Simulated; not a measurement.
# C7H8N2: geometry at several levels, part 4 of 4

Wanted for C7H8N2: geometry at several levels.

Gaussian bases. Earlier steps stand in the parts before.

## Step 6: Relaxation, PBE-D4/def2-SVP

Contents of input.yaml:

```yaml
crystal:
  periodic: [false, false, false]
  atoms:
    - { symbol: C, position_ang: [3.67618838, -0.08204889, -0.46394035] }
    - { symbol: "N", position_ang: [2.29454829, 0.33939843, -0.3475094] }
    - { symbol: C, position_ang: [1.40458765, -0.54795725, -0.09984068] }
    - { symbol: C, position_ang: [-0.02811504, -0.20486019, 0.03395602] }
    - { symbol: C, position_ang: [-0.4754318, 1.12774278, -0.10541645] }
    - { symbol: C, position_ang: [-1.84084816, 1.39047828, 0.03202765] }
    - { symbol: C, position_ang: [-2.71116804, 0.32102426, 0.30284347] }
    - { symbol: C, position_ang: [-2.16587439, -0.96861364, 0.42441315] }
    - { symbol: "N", position_ang: [-0.85931449, -1.23617137, 0.29458252] }
    - { symbol: H, position_ang: [4.04410681, -0.56339445, 0.47083228] }
    - { symbol: H, position_ang: [4.32976262, 0.7871299, -0.67624309] }
    - { symbol: H, position_ang: [3.81709474, -0.82137556, -1.28513239] }
    - { symbol: H, position_ang: [1.61869303, -1.63806409, 0.03345398] }
    - { symbol: H, position_ang: [0.26616012, 1.91189067, -0.31735627] }
    - { symbol: H, position_ang: [-2.22740709, 2.41662826, -0.07020511] }
    - { symbol: H, position_ang: [-3.7939033, 0.48106923, 0.41887954] }
    - { symbol: H, position_ang: [-2.82394931, -1.83140636, 0.63523512] }
basis:
  gaussian: { orbitals: def2-SVP }
hamiltonian:
  xc: pbe
  dispersion: d4
relax:
  f_tol: 0.004
  max_steps: 150
```

On the command line:

```bash
$ dft run input.yaml --threads 4 --pin off --max-ram 10240MiB --backend cpu --events-out ev --progress --plain --runs-dir out
```

Standard output:

```text
Warning: RAYON_NUM_THREADS=4 ignored (pool sized by the plan → 4); use --threads N
The last accepted step is kept in <dir> (removed where the run ends without a failure and the disk answers)
Engine: dft, x86_64-unknown-linux-gnu
Functional definition: PBE
  parameter kappa = 0.804
  parameter beta = 0.06672455060314922
  exchange = pbe_x(kappa = kappa, mu = beta*pi^2/3)
  correlation = pbe_c(beta = beta)
1914 factors; their error is unknown
mean field evaluation 1: about -10335.7547 eV, gradient 6.8e1 eV
mean field evaluation 2: about -10324.3840 eV, gradient 9.6e1 eV
mean field evaluation 4: about -10348.0795 eV, gradient 9.4e0 eV
mean field evaluation 8: about -10348.2821 eV, gradient 1.3e-1 eV
mean field evaluation 16: about -10348.1522 eV, gradient 2.8e-3 eV
mean field -10348.15216353 eV, -380.2875777804 hartree, gradient 4.2e-5 eV, S^2 0.000000; 0 other end points of the search recorded, 0 dependent functions left out
the calculation of the forces begins
reference -10348.15220346 eV, -380.2875792475 hartree; 32, 32 occupied and 134, 134 virtual orbitals, 1914 factors
relax step   1: F+E_penalty+E_count = -10348.59901065 eV  Δ(F+E_penalty+E_count) = +0.000e0 eV  max|allowed force component| = 2.533e-2 eV/Å  Δτ_max = 0.0000 Å  (35 SCF iters, accepted)
these checks for a lower state are left out or cut short: starts, cluster_reference, orbital_swaps, neighbouring_geometries, increment
1914 factors; their error is unknown
mean field -10348.15217863 eV, -380.2875783353 hartree, gradient 1.8e-5 eV, S^2 0.000000; 0 other end points of the search recorded, 0 dependent functions left out
the calculation of the forces begins
reference -10348.15221855 eV, -380.2875798022 hartree; 32, 32 occupied and 134, 134 virtual orbitals, 1914 factors
relax step   2: F+E_penalty+E_count = -10348.59907090 eV  Δ(F+E_penalty+E_count) = -6.025e-5 eV  max|allowed force component| = 1.936e-2 eV/Å  Δτ_max = 0.0032 Å  (36 SCF iters, accepted)
these checks for a lower state are left out or cut short: starts, cluster_reference, orbital_swaps, neighbouring_geometries, increment
1914 factors; their error is unknown
mean field evaluation 32: about -10348.2822 eV, gradient 4.2e-4 eV
mean field -10348.15221258 eV, -380.2875795829 hartree, gradient 1.8e-5 eV, S^2 0.000000; 0 other end points of the search recorded, 0 dependent functions left out
the calculation of the forces begins
reference -10348.15225250 eV, -380.2875810498 hartree; 32, 32 occupied and 134, 134 virtual orbitals, 1914 factors
relax step   3: F+E_penalty+E_count = -10348.59911732 eV  Δ(F+E_penalty+E_count) = -4.642e-5 eV  max|allowed force component| = 1.124e-2 eV/Å  Δτ_max = 0.0015 Å  (35 SCF iters, accepted)
[... from here on, the SCF cycles and remarks between the steps are left out ...]
relax step   4: F+E_penalty+E_count = -10348.59913576 eV  Δ(F+E_penalty+E_count) = -1.845e-5 eV  max|allowed force component| = 1.975e-3 eV/Å  Δτ_max = 0.0026 Å  (35 SCF iters, accepted)
relax step   5: F+E_penalty+E_count = -10348.59913795 eV  Δ(F+E_penalty+E_count) = -2.181e-6 eV  max|allowed force component| = 1.945e-3 eV/Å  Δτ_max = 0.0012 Å  (36 SCF iters, accepted)
relax step   6: F+E_penalty+E_count = -10348.59914843 eV  Δ(F+E_penalty+E_count) = -1.048e-5 eV  max|allowed force component| = 5.244e-3 eV/Å  Δτ_max = 0.0061 Å  (35 SCF iters, accepted)
relax step   7: F+E_penalty+E_count = -10348.59124603 eV  Δ(F+E_penalty+E_count) = +7.902e-3 eV  max|allowed force component| = 3.725e-1 eV/Å  Δτ_max = 0.1951 Å  (33 SCF iters, rejected (line search))
relax step   8: F+E_penalty+E_count = -10348.59918234 eV  Δ(F+E_penalty+E_count) = -3.392e-5 eV  max|allowed force component| = 1.157e-2 eV/Å  Δτ_max = 0.0080 Å  (34 SCF iters, accepted)
relax step   9: F+E_penalty+E_count = -10348.59922658 eV  Δ(F+E_penalty+E_count) = -4.424e-5 eV  max|allowed force component| = 1.588e-2 eV/Å  Δτ_max = 0.0089 Å  (34 SCF iters, accepted)
relax step  10: F+E_penalty+E_count = -10348.59930575 eV  Δ(F+E_penalty+E_count) = -7.917e-5 eV  max|allowed force component| = 2.119e-2 eV/Å  Δτ_max = 0.0114 Å  (34 SCF iters, accepted)
relax step  11: F+E_penalty+E_count = -10348.59946968 eV  Δ(F+E_penalty+E_count) = -1.639e-4 eV  max|allowed force component| = 2.703e-2 eV/Å  Δτ_max = 0.0157 Å  (34 SCF iters, accepted)
relax step  12: F+E_penalty+E_count = -10348.59983758 eV  Δ(F+E_penalty+E_count) = -3.679e-4 eV  max|allowed force component| = 3.648e-2 eV/Å  Δτ_max = 0.0230 Å  (33 SCF iters, accepted)
relax step  13: F+E_penalty+E_count = -10348.60063358 eV  Δ(F+E_penalty+E_count) = -7.960e-4 eV  max|allowed force component| = 6.883e-2 eV/Å  Δτ_max = 0.0334 Å  (34 SCF iters, accepted)
relax step  14: F+E_penalty+E_count = -10348.60214270 eV  Δ(F+E_penalty+E_count) = -1.509e-3 eV  max|allowed force component| = 1.147e-1 eV/Å  Δτ_max = 0.0418 Å  (34 SCF iters, accepted)
relax step  15: F+E_penalty+E_count = -10348.60483060 eV  Δ(F+E_penalty+E_count) = -2.688e-3 eV  max|allowed force component| = 1.491e-1 eV/Å  Δτ_max = 0.0425 Å  (33 SCF iters, accepted)
relax step  16: F+E_penalty+E_count = -10348.60925125 eV  Δ(F+E_penalty+E_count) = -4.421e-3 eV  max|allowed force component| = 1.738e-1 eV/Å  Δτ_max = 0.0488 Å  (32 SCF iters, accepted)
relax step  17: F+E_penalty+E_count = -10348.61997910 eV  Δ(F+E_penalty+E_count) = -1.073e-2 eV  max|allowed force component| = 5.965e-1 eV/Å  Δτ_max = 0.1981 Å  (32 SCF iters, accepted)
relax step  18: F+E_penalty+E_count = -10348.61181219 eV  Δ(F+E_penalty+E_count) = +8.167e-3 eV  max|allowed force component| = 7.721e-1 eV/Å  Δτ_max = 0.1923 Å  (32 SCF iters, rejected (line search))
relax step  19: F+E_penalty+E_count = -10348.65282062 eV  Δ(F+E_penalty+E_count) = -3.284e-2 eV  max|allowed force component| = 2.200e-1 eV/Å  Δτ_max = 0.0962 Å  (32 SCF iters, accepted)
relax step  20: F+E_penalty+E_count = -10348.66984114 eV  Δ(F+E_penalty+E_count) = -1.702e-2 eV  max|allowed force component| = 1.352e-1 eV/Å  Δτ_max = 0.1000 Å  (33 SCF iters, accepted)
relax step  21: F+E_penalty+E_count = -10348.68640343 eV  Δ(F+E_penalty+E_count) = -1.656e-2 eV  max|allowed force component| = 7.396e-2 eV/Å  Δτ_max = 0.1500 Å  (32 SCF iters, accepted)
relax step  22: F+E_penalty+E_count = -10348.66464753 eV  Δ(F+E_penalty+E_count) = +2.176e-2 eV  max|allowed force component| = 1.190e0 eV/Å  Δτ_max = 0.2000 Å  (34 SCF iters, rejected (line search))
relax step  23: F+E_penalty+E_count = -10348.69274325 eV  Δ(F+E_penalty+E_count) = -6.340e-3 eV  max|allowed force component| = 5.680e-2 eV/Å  Δτ_max = 0.1000 Å  (33 SCF iters, accepted)
relax step  24: F+E_penalty+E_count = -10348.68987907 eV  Δ(F+E_penalty+E_count) = +2.864e-3 eV  max|allowed force component| = 2.438e-1 eV/Å  Δτ_max = 0.1000 Å  (32 SCF iters, rejected (line search))
relax step  25: F+E_penalty+E_count = -10348.69482175 eV  Δ(F+E_penalty+E_count) = -2.078e-3 eV  max|allowed force component| = 2.153e-2 eV/Å  Δτ_max = 0.0500 Å  (33 SCF iters, accepted)
relax step  26: F+E_penalty+E_count = -10348.69556277 eV  Δ(F+E_penalty+E_count) = -7.410e-4 eV  max|allowed force component| = 1.092e-1 eV/Å  Δτ_max = 0.0484 Å  (33 SCF iters, accepted)
relax step  27: F+E_penalty+E_count = -10348.69608756 eV  Δ(F+E_penalty+E_count) = -5.248e-4 eV  max|allowed force component| = 6.331e-2 eV/Å  Δτ_max = 0.0530 Å  (33 SCF iters, accepted)
relax step  28: F+E_penalty+E_count = -10348.69597460 eV  Δ(F+E_penalty+E_count) = +1.130e-4 eV  max|allowed force component| = 7.673e-2 eV/Å  Δτ_max = 0.0192 Å  (34 SCF iters, rejected (line search))
relax step  29: F+E_penalty+E_count = -10348.69636395 eV  Δ(F+E_penalty+E_count) = -2.764e-4 eV  max|allowed force component| = 1.296e-2 eV/Å  Δτ_max = 0.0096 Å  (34 SCF iters, accepted)
these checks for a lower state are left out or cut short: starts, cluster_reference, orbital_swaps, neighbouring_geometries, increment
1914 factors; their error is unknown
mean field evaluation 224: about -10348.2496 eV, gradient 3.6e-3 eV
mean field -10348.24963381 eV, -380.2911597471 hartree, gradient 1.7e-5 eV, S^2 0.000000; 0 other end points of the search recorded, 0 dependent functions left out
the calculation of the forces begins
reference -10348.24967412 eV, -380.2911612284 hartree; 32, 32 occupied and 134, 134 virtual orbitals, 1914 factors
relax step  30: F+E_penalty+E_count = -10348.69641434 eV  Δ(F+E_penalty+E_count) = -5.038e-5 eV  max|allowed force component| = 3.712e-3 eV/Å  Δτ_max = 0.0038 Å  (34 SCF iters, accepted)
1914 factors; their error is unknown
mean field evaluation 256: about -10348.2496 eV, gradient 3.2e-5 eV
mean field -10348.24963381 eV, -380.2911597471 hartree, gradient 1.7e-5 eV, S^2 0.000000; 1 other end points of the search recorded, 0 dependent functions left out
the calculation of the forces begins
reference -10348.24967412 eV, -380.2911612284 hartree; 32, 32 occupied and 134, 134 virtual orbitals, 1914 factors
Total energy: -10348.69645464 eV, -380.3075801098 hartree
Atom 0 at     3.665839    -0.107972    -0.493396 Å, force     0.003712     0.002559    -0.002083 eV/Å
Atom 1 at     2.291128     0.312080    -0.413285 Å, force    -0.000377    -0.001775     0.000984 eV/Å
Atom 2 at     1.411135    -0.539492    -0.037926 Å, force     0.002070     0.001277    -0.000149 eV/Å
Atom 3 at    -0.023732    -0.197813     0.073039 Å, force     0.000999    -0.000141     0.000866 eV/Å
Atom 4 at    -0.492015     1.099018    -0.232581 Å, force    -0.001428     0.000649    -0.001038 eV/Å
Atom 5 at    -1.859060     1.360702    -0.109529 Å, force    -0.000101     0.000539     0.002047 eV/Å
Atom 6 at    -2.709310     0.325027     0.312714 Å, force     0.000329     0.000159    -0.000495 eV/Å
Atom 7 at    -2.143785    -0.930436     0.592864 Å, force    -0.001635    -0.001314    -0.002499 eV/Å
Atom 8 at    -0.835526    -1.196982     0.479425 Å, force     0.001039    -0.000266     0.000154 eV/Å
Atom 9 at     3.842556    -1.175174    -0.211123 Å, force     0.000977     0.000764     0.000047 eV/Å
Atom 10 at     4.290821     0.540630     0.158745 Å, force    -0.002504    -0.001450    -0.000874 eV/Å
Atom 11 at     4.043567     0.053787    -1.526716 Å, force    -0.001461    -0.000746     0.002528 eV/Å
Atom 12 at     1.649488    -1.598079     0.233596 Å, force    -0.003711     0.000348    -0.000373 eV/Å
Atom 13 at     0.235008     1.857708    -0.556908 Å, force     0.000704    -0.001483    -0.000178 eV/Å
Atom 14 at    -2.261882     2.359488    -0.338817 Å, force    -0.000252    -0.000632    -0.000411 eV/Å
Atom 15 at    -3.792481     0.484222     0.423820 Å, force     0.000658     0.000045     0.000545 eV/Å
Atom 16 at    -2.786621    -1.765244     0.926656 Å, force     0.000981     0.001467     0.000929 eV/Å
Dipole moment:    -0.095727     0.172341    -0.035821 e Å
```

Run time: 3.8 min. Hardware: 4 threads of AMD EPYC (Zen 3), shared host; peak memory 0.25 GiB.

Step by step:

| step | E - E(step 1) (eV) | largest force component (eV/Å) |
| --- | --- | --- |
| 1 | 0.0000 | 0.0253 |
| 2 | -0.0001 | 0.0194 |
| 3 | -0.0001 | 0.0112 |
| 4 | -0.0001 | 0.0020 |
| 5 | -0.0001 | 0.0019 |
| 6 | -0.0001 | 0.0052 |
| 7 | 0.0078 | 0.3725 |
| 8 | -0.0002 | 0.0116 |
| 9 | -0.0002 | 0.0159 |
| 10 | -0.0003 | 0.0212 |
| 11 | -0.0005 | 0.0270 |
| 12 | -0.0008 | 0.0365 |
| 13 | -0.0016 | 0.0688 |
| 14 | -0.0031 | 0.1147 |
| 15 | -0.0058 | 0.1491 |
| 16 | -0.0102 | 0.1738 |
| 17 | -0.0210 | 0.5965 |
| 18 | -0.0128 | 0.7721 |
| 19 | -0.0538 | 0.2200 |
| 20 | -0.0708 | 0.1352 |
| 21 | -0.0874 | 0.0740 |
| 22 | -0.0656 | 1.1905 |
| 23 | -0.0937 | 0.0568 |
| 24 | -0.0909 | 0.2438 |
| 25 | -0.0958 | 0.0215 |
| 26 | -0.0966 | 0.1092 |
| 27 | -0.0971 | 0.0633 |
| 28 | -0.0970 | 0.0767 |
| 29 | -0.0974 | 0.0130 |
| 30 | -0.0974 | 0.0037 |

Step 1 is the start. Steps 7, 18, 22, 24, 28 were tried and not accepted.

Before: Bond lengths (14 of 17 bonds, heavy atoms first): C1–N2 1.449 Å, N2–C3 1.281 Å, C3–C4 1.479 Å, C4–C5 1.413 Å, C5–C6 1.397 Å, C6–C7 1.405 Å, C7–C8 1.405 Å, C4–N9 1.350 Å, C8–N9 1.340 Å, C1–H10 1.114 Å, C1–H11 1.108 Å, C1–H12 1.114 Å, C3–H13 1.119 Å, C5–H14 1.100 Å. Angles (14 of 26 angles, heavy atoms first): C1–N2–C3 118.5°, N2–C3–C4 122.0°, C3–C4–C5 121.1°, C3–C4–N9 115.9°, C5–C4–N9 123.0°, C4–C5–C6 118.5°, C5–C6–C7 118.8°, C6–C7–C8 118.3°, C7–C8–N9 123.6°, C4–N9–C8 117.8°, N2–C1–H10 111.9°, N2–C1–H11 110.5°, N2–C1–H12 111.9°, N2–C3–H13 124.4°.

After: Bond lengths (14 of 17 bonds, heavy atoms first): C1–N2 1.440 Å, N2–C3 1.281 Å, C3–C4 1.479 Å, C4–C5 1.412 Å, C5–C6 1.397 Å, C6–C7 1.405 Å, C7–C8 1.405 Å, C4–N9 1.350 Å, C8–N9 1.340 Å, C1–H10 1.118 Å, C1–H11 1.112 Å, C1–H12 1.112 Å, C3–H13 1.119 Å, C5–H14 1.100 Å. Angles (14 of 26 angles, heavy atoms first): C1–N2–C3 118.6°, N2–C3–C4 122.3°, C3–C4–C5 121.2°, C3–C4–N9 115.8°, C5–C4–N9 123.1°, C4–C5–C6 118.5°, C5–C6–C7 118.7°, C6–C7–C8 118.4°, C7–C8–N9 123.6°, C4–N9–C8 117.7°, N2–C1–H10 114.5°, N2–C1–H11 109.5°, N2–C1–H12 109.5°, N2–C3–H13 123.6°.

## Step 7: The levels compared

```
          level  C1–N2 (Å)  N2–C3 (Å)  C3–C4 (Å)  rotational constants (MHz)  dipole (D)  CPU time
      HF/STO-3G     1.4902     1.2766     1.5044      5167.3, 918.29, 783.51        0.56   4.1 min
      HF/6-31G*     1.4423     1.2491     1.4850       5308.6, 936.1, 799.65        0.94    10 min
   LDA/def2-SVP     1.4175     1.2713     1.4638      5179.9, 939.69, 799.36        0.99   5.8 min
PBE-D4/def2-SVP     1.4397     1.2808     1.4792      5113.8, 921.62, 784.72        0.96    11 min
```

Constants are for the commonest isotopes at the equilibrium geometry; times are CPU times of the relaxations.

## Step 8: What came out

This closing draws on all 4 parts.

| quantity | value |
| --- | --- |
| C1–N2 at PBE-D4/def2-SVP | 1.440 Å |
| N2–C3 at PBE-D4/def2-SVP | 1.281 Å |
| C3–C4 at PBE-D4/def2-SVP | 1.479 Å |

What this shows: The C1–N2 distance spreads over 0.073 Å, from LDA/def2-SVP (shortest) to HF/STO-3G.
